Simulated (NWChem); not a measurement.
# A workflow on the pair GaH5O···C2H2S

Aim: the energy (singlet C2H7GaOS, B3LYP-D3(0)/pcseg-1), then a single-point energy (singlet GaH5O, B3LYP-D3(0)/pcseg-1), then a single-point energy (singlet C2H2S, B3LYP-D3(0)/pcseg-1), then a single-point energy (singlet GaH5O, B3LYP-D3(0)/pcseg-1), then a single-point energy (singlet C2H2S, B3LYP-D3(0)/pcseg-1) of C2H7GaOS and its partners. 

The calculation is run with NWChem 7.3.0.

## 1. The structure to begin with

C2H7GaOS: 12 atoms, total charge 0, spin state singlet. The two molecules were placed rigidly side by side, at 1.1 times their contact distance; the pair isn't optimised.

Bond lengths: O1–Ga2 2.197 Å, C8–C9 1.204 Å, C9–S10 1.679 Å, O1–H3 0.963 Å, O1–H4 0.962 Å, Ga2–H5 1.570 Å, Ga2–H6 1.580 Å, Ga2–H7 1.581 Å, C8–H11 1.064 Å, S10–H12 1.346 Å. Some angles: C8–C9–S10 175.2°, O1–Ga2–H5 99.8°, O1–Ga2–H6 93.8°, O1–Ga2–H7 94.4°, Ga2–O1–H3 108.3°, Ga2–O1–H4 109.4°, C9–C8–H11 179.3°, C9–S10–H12 96.7°, H5–Ga2–H6 119.5°, H5–Ga2–H7 119.2°.

## 2. The energy at B3LYP-D3(0)/pcseg-1 (run 1)

c2h7gaos.nw reads:

```
start c2h7gaos
memory stack 880 mb heap 220 mb global 1100 mb
geometry noautosym nocenter noautoz
O    -0.253730   -1.208390   -0.163870
Ga    0.148770    0.951010   -0.129270
H    -0.961630   -1.394590    0.461130
H     0.522870   -1.683990    0.147630
H     0.073270    1.260310   -1.666770
H    -1.093430    1.275410    0.792130
H     1.563870    0.800210    0.559030
C    -3.192050   -0.380530   -1.974770
C    -2.884290   -1.322770   -2.657440
S    -2.486000   -2.558460   -3.722690
H    -3.461280    0.445450   -1.360130
H    -2.141290   -3.465870   -2.790480
end
basis "ao basis" spherical bse
* library pcseg-1
end
dft
xc b3lyp
mult 1
disp vdw 3
grid fine
convergence energy 1e-08
iterations 100
mulliken
noprint "final vectors analysis"
end
task dft energy
```

The run is started by

```sh
$ nwchem c2h7gaos.nw > c2h7gaos.out
```

Standard output:

```text
[...]
          Wavefunction type:  closed shell.
          No. of atoms     :    12
          No. of electrons :    74
[...]
          Charge           :     0
          Spin multiplicity:     1
[...]
          AO basis - number of functions:   122
[...]
              XC Information
              --------------
                         B3LYP Method XC Potential
                     Hartree-Fock (Exact) Exchange  0.200
                        Slater Exchange Functional  0.800 local
                    Becke 1988 Exchange Functional  0.720 non-local
              Lee-Yang-Parr Correlation Functional  0.810
                  VWN I RPA Correlation Functional  0.190 local
[...]
 d= 0,ls=0.0,diis     1  -2478.3363138518 -2.82D+03  8.81D-03  6.39D-01     4.1
[...]
 d= 0,ls=0.0,diis    10  -2478.4152451408 -4.68D-09  5.90D-07  1.30D-08    30.7
         Total DFT energy =    -2478.415245140811
      One electron energy =    -4131.846510506348
           Coulomb energy =     1431.127874137042
    Exchange-Corr. energy =     -122.757784793099
 Nuclear repulsion energy =      345.067264401626
    Dispersion correction =       -0.006088380032
[...]
      Total Density - Mulliken Population Analysis
     ---------------------------------------------
    Atom       Charge   Shell Charges
 -----------   ------   -------------------------------------------------------
    1 O    8     8.36   1.99  0.90  0.80  2.98  1.67  0.01
    2 Ga  31    30.76   2.00  2.00  2.00  0.89  0.25  6.00  5.98  0.95  0.61  9.98  0.10
    3 H    1     0.74   0.67  0.02  0.05
    4 H    1     0.74   0.67  0.02  0.05
    5 H    1     1.12   0.74  0.37  0.01
    6 H    1     1.15   0.75  0.40  0.00
    7 H    1     1.13   0.74  0.38  0.00
    8 C    6     6.20   1.99  0.73  0.70  2.07  0.67  0.02
    9 C    6     5.98   1.99  0.75  0.46  2.09  0.65  0.03
   10 S   16    16.00   2.00  1.99  1.24  0.62  5.98  3.24  0.84  0.10
[...]
```

Wall time 32 s (1 thread of Intel Xeon 6975P-C (Granite Rapids), shared host); peak memory 0.13 GiB.

## 3. GaH5O: the energy at B3LYP-D3(0)/pcseg-1 (run 2)

run.nw reads:

```
start run
title "GaH5O B3LYP"
memory 2200 mb

geometry units angstroms noautosym nocenter noautoz
   O     -0.253730    -1.208390    -0.163870
   Ga     0.148770     0.951010    -0.129270
   H     -0.961630    -1.394590     0.461130
   H      0.522870    -1.683990     0.147630
   H      0.073270     1.260310    -1.666770
   H     -1.093430     1.275410     0.792130
   H      1.563870     0.800210     0.559030
end

basis spherical bse
   * library pcseg-1
end

dft
   xc b3lyp
   disp vdw 3
   grid fine
   convergence energy 1e-08
   iterations 100
   mulliken
   print low
end

task dft
```

The run is started by

```sh
$ nwchem run.nw > run.out
```

Standard output:

```text
[...]
 d= 0,ls=0.0,diis     1  -2002.8669737091 -2.12D+03  9.21D-03  2.91D-01     1.4
[...]
 d= 0,ls=0.0,diis     8  -2002.9001178443 -4.17D-10  2.39D-07  1.26D-10     8.2
         Total DFT energy =    -2002.900117844267
      One electron energy =    -3026.891954425486
           Coulomb energy =      991.075394793163
    Exchange-Corr. energy =      -85.529302143150
 Nuclear repulsion energy =      118.447820605145
    Dispersion correction =       -0.002076673939
[...]
      Total Density - Mulliken Population Analysis
     ---------------------------------------------
    Atom       Charge   Shell Charges
 -----------   ------   -------------------------------------------------------
    1 O    8     8.36   1.99  0.90  0.80  2.98  1.67  0.01
    2 Ga  31    30.74   2.00  2.00  2.00  0.89  0.26  6.00  5.98  0.95  0.59  9.98  0.09
    3 H    1     0.74   0.67  0.02  0.05
    4 H    1     0.74   0.67  0.02  0.05
    5 H    1     1.13   0.74  0.38  0.01
    6 H    1     1.15   0.74  0.40  0.00
    7 H    1     1.15   0.74  0.40  0.00
[...]
```

It took 9 s on 1 thread of Intel Xeon 6975P-C (Granite Rapids), shared host; peak memory 0.12 GiB.

## 4. C2H2S: the energy at B3LYP-D3(0)/pcseg-1 (run 3)

a.nw reads:

```
start a
memory total 2200 mb

geometry units atomic noautosym nocenter noautoz
C  -6.03210028 -0.71909748 -3.73177446
C  -5.45051816 -2.49967303 -5.02183379
S  -4.69785915 -4.83478870 -7.03486455
H  -6.54087124  0.84177850 -2.57027319
H  -4.04645165 -6.54954508 -5.27324296
end

basis spherical bse
* library pcseg-1
end

dft
xc b3lyp
disp vdw 3
grid fine
convergence energy 1e-08
iterations 100
mulliken
noprint "final vectors analysis"
end

task dft
```

The run is started by

```sh
$ nwchem a.nw > a.out
```

Standard output:

```text
[...]
          Wavefunction type:  closed shell.
          No. of atoms     :     5
          No. of electrons :    30
[...]
          Charge           :     0
          Spin multiplicity:     1
[...]
          AO basis - number of functions:    56
[...]
              XC Information
              --------------
                         B3LYP Method XC Potential
                     Hartree-Fock (Exact) Exchange  0.200
                        Slater Exchange Functional  0.800 local
                    Becke 1988 Exchange Functional  0.720 non-local
              Lee-Yang-Parr Correlation Functional  0.810
                  VWN I RPA Correlation Functional  0.190 local
[...]
 d= 0,ls=0.0,diis     1   -475.4687295164 -5.54D+02  1.51D-02  3.36D-01     0.6
[...]
 d= 0,ls=0.0,diis    10   -475.5127301107 -2.08D-10  5.64D-07  2.17D-09     4.3
         Total DFT energy =     -475.512730110699
      One electron energy =     -809.630780984530
           Coulomb energy =      292.347377745892
    Exchange-Corr. energy =      -37.227808508200
 Nuclear repulsion energy =       78.999520481898
    Dispersion correction =       -0.001038845758
[...]
      Total Density - Mulliken Population Analysis
     ---------------------------------------------
    Atom       Charge   Shell Charges
 -----------   ------   -------------------------------------------------------
    1 C    6     6.19   1.99  0.73  0.70  2.07  0.68  0.02
    2 C    6     5.98   1.99  0.75  0.46  2.09  0.65  0.03
    3 S   16    16.01   2.00  1.99  1.24  0.62  5.98  3.24  0.84  0.10
    4 H    1     0.94   0.75  0.17  0.02
    5 H    1     0.87   0.72  0.13  0.02
[...]
```

Wall time 5.1 s (1 thread of Intel Xeon 6975P-C (Granite Rapids), shared host); peak memory 0.11 GiB.

## 5. GaH5O among ghost functions: the energy at B3LYP-D3(0)/pcseg-1 (with ghost functions) (run 4)

calc.nw reads:

```
start calc
title "GaH5O B3LYP"
memory stack 880 mb heap 220 mb global 1100 mb

geometry units angstroms noautosym nocenter noautoz
   O     -0.253730    -1.208390    -0.163870
   Ga     0.148770     0.951010    -0.129270
   H     -0.961630    -1.394590     0.461130
   H      0.522870    -1.683990     0.147630
   H      0.073270     1.260310    -1.666770
   H     -1.093430     1.275410     0.792130
   H      1.563870     0.800210     0.559030
   bqC     -3.192050    -0.380530    -1.974770
   bqC     -2.884290    -1.322770    -2.657440
   bqS     -2.486000    -2.558460    -3.722690
   bqH     -3.461280     0.445450    -1.360130
   bqH     -2.141290    -3.465870    -2.790480
end

basis spherical bse
   O library pcseg-1
   Ga library pcseg-1
   H library pcseg-1
   bqC library C pcseg-1
   bqS library S pcseg-1
   bqH library H pcseg-1
end

dft
   xc b3lyp
   disp vdw 3
   grid fine
   convergence energy 1e-08
   maxiter 100
   mulliken
   print low
end

task dft energy
```

The run is started by

```sh
$ nwchem calc.nw > calc.out
```

Standard output:

```text
[...]
 d= 0,ls=0.0,diis     1  -2002.8673825095 -2.12D+03  5.04D-03  2.92D-01     3.9
[...]
 d= 0,ls=0.0,diis     8  -2002.9005657036 -3.95D-10  1.31D-07  1.29D-10    24.4
         Total DFT energy =    -2002.900565703555
      One electron energy =    -3026.889279844107
           Coulomb energy =      991.071673134831
    Exchange-Corr. energy =      -85.528702925485
 Nuclear repulsion energy =      118.447820605145
    Dispersion correction =       -0.002076673939
[...]
      Total Density - Mulliken Population Analysis
     ---------------------------------------------
    Atom       Charge   Shell Charges
 -----------   ------   -------------------------------------------------------
    1 O    8     8.36   1.99  0.90  0.80  2.98  1.67  0.01
    2 Ga  31    30.76   2.00  2.00  2.00  0.89  0.25  6.00  5.98  0.95  0.61  9.98  0.10
    3 H    1     0.74   0.67  0.02  0.05
    4 H    1     0.74   0.67  0.02  0.05
    5 H    1     1.12   0.74  0.38  0.01
    6 H    1     1.14   0.74  0.39  0.00
    7 H    1     1.13   0.74  0.38  0.00
    8 X    0    -0.00   0.00  0.00 -0.00 -0.00 -0.00 -0.00
    9 X    0     0.00  -0.00 -0.00  0.00 -0.00  0.00  0.00
   10 X    0     0.00   0.00  0.00 -0.00 -0.00 -0.00 -0.00  0.00 -0.00
[...]
```

It took 25 s on 1 thread of Intel Xeon 6975P-C (Granite Rapids), shared host; peak memory 0.12 GiB.

## 6. C2H2S among ghost functions: the energy at B3LYP-D3(0)/pcseg-1 (with ghost functions) (run 5)

c2h2s.nw reads:

```
start c2h2s
title "C2H2S energy"
memory 2200 mb
charge 0

geometry units au noautosym nocenter noautoz
   C   -6.03210028  -0.71909748  -3.73177446
   C   -5.45051816  -2.49967303  -5.02183379
   S   -4.69785915  -4.83478870  -7.03486455
   H   -6.54087124   0.84177850  -2.57027319
   H   -4.04645165  -6.54954508  -5.27324296
   bqO     -0.479480    -2.283526    -0.309669
   bqGa     0.281135     1.797148    -0.244285
   bqH     -1.817217    -2.635393     0.871409
   bqH      0.988081    -3.182280     0.278980
   bqH      0.138460     2.381641    -3.149739
   bqH     -2.066283     2.410176     1.496909
   bqH      2.955286     1.512178     1.056414
end

basis "ao basis" spherical bse
   C library pcseg-1
   S library pcseg-1
   H library pcseg-1
   bqO library O pcseg-1
   bqGa library Ga pcseg-1
   bqH library H pcseg-1
end

dft
   xc b3lyp
   disp vdw 3
   grid fine
   convergence energy 1e-08
   iterations 100
   mulliken
   noprint "final vectors analysis"
end

task dft
```

The run is started by

```sh
$ nwchem c2h2s.nw > c2h2s.out
```

Standard output:

```text
[...]
          Wavefunction type:  closed shell.
          No. of atoms     :    12
          No. of electrons :    30
[...]
          Charge           :     0
          Spin multiplicity:     1
[...]
          AO basis - number of functions:   122
[...]
              XC Information
              --------------
                         B3LYP Method XC Potential
                     Hartree-Fock (Exact) Exchange  0.200
                        Slater Exchange Functional  0.800 local
                    Becke 1988 Exchange Functional  0.720 non-local
              Lee-Yang-Parr Correlation Functional  0.810
                  VWN I RPA Correlation Functional  0.190 local
[...]
 d= 0,ls=0.0,diis     1   -475.4688305407 -5.54D+02  6.96D-03  3.37D-01     3.2
[...]
 d= 0,ls=0.0,diis    10   -475.5129279147 -2.83D-10  2.68D-07  2.29D-09    26.5
         Total DFT energy =     -475.512927914679
      One electron energy =     -809.619352387352
           Coulomb energy =      292.334793057629
    Exchange-Corr. energy =      -37.226850221096
 Nuclear repulsion energy =       78.999520481898
    Dispersion correction =       -0.001038845758
[...]
      Total Density - Mulliken Population Analysis
     ---------------------------------------------
    Atom       Charge   Shell Charges
 -----------   ------   -------------------------------------------------------
    1 C    6     6.19   1.99  0.73  0.70  2.07  0.68  0.02
    2 C    6     5.98   1.99  0.75  0.47  2.09  0.65  0.03
    3 S   16    16.01   2.00  1.99  1.24  0.62  5.98  3.24  0.84  0.10
    4 H    1     0.94   0.75  0.17  0.02
    5 H    1     0.87   0.72  0.13  0.02
    6 X    0    -0.00  -0.00 -0.00  0.00  0.00 -0.00  0.00
    7 X    0     0.00   0.00  0.00 -0.00  0.00 -0.00  0.00 -0.00  0.00  0.00  0.00  0.00
    8 X    0     0.00   0.00  0.00  0.00
    9 X    0     0.00  -0.00  0.00 -0.00
   10 X    0     0.00  -0.00  0.00  0.00
[...]
```

Wall time 27 s (1 thread of Intel Xeon 6975P-C (Granite Rapids), shared host); peak memory 0.13 GiB.

## 7. Outcome

```
                                                                                                                  quantity           value
                                                                                  run 1, B3LYP-D3(0)/pcseg-1: total energy  -2478.41525 Eh
                                                                                 run 1, B3LYP-D3(0)/pcseg-1: dipole moment          4.53 D
                                                                             run 1, B3LYP-D3(0)/pcseg-1: dispersion energy   -15.99 kJ/mol
                                                                                                       GaH5O: total energy  -2002.90012 Eh
                                                                                                  GaH5O: dispersion energy    -5.45 kJ/mol
                                                                                                       C2H2S: total energy   -475.51273 Eh
                                                                                                      C2H2S: dipole moment          0.98 D
                                                                                                  C2H2S: dispersion energy    -2.73 kJ/mol
                                                                                 GaH5O among ghost functions: total energy  -2002.90057 Eh
                                                                            GaH5O among ghost functions: dispersion energy    -5.45 kJ/mol
                                                                                 C2H2S among ghost functions: total energy   -475.51293 Eh
                                                                                C2H2S among ghost functions: dipole moment          0.96 D
                                                                            C2H2S among ghost functions: dispersion energy    -2.73 kJ/mol
              interaction energy of the rigid parts GaH5O and C2H2S (parts in their own basis; closest atoms 3.31 Å apart)       -0.065 eV
interaction energy of the rigid parts GaH5O and C2H2S (parts in the whole basis, counterpoise; closest atoms 3.31 Å apart)       -0.048 eV
```

In words: The interaction energy of the rigid parts GaH5O and C2H2S (parts in their own basis; closest atoms 3.31 Å apart) is −0.07 eV (−6.3 kJ/mol): the parts attract. Without counterpoise this holds the superposition error of the basis. The interaction energy of the rigid parts GaH5O and C2H2S (parts in the whole basis, counterpoise; closest atoms 3.31 Å apart) is −0.05 eV (−1.1 kcal/mol): the parts attract. The basis-set superposition error is 1.7 kJ/mol. Mulliken charges (GaH5O) run from -0.36 on O1 to +0.26 on Ga2; they depend strongly on the basis. Mulliken charges (C2H2S) run from -0.19 on C1 to +0.13 on H5; they depend strongly on the basis.
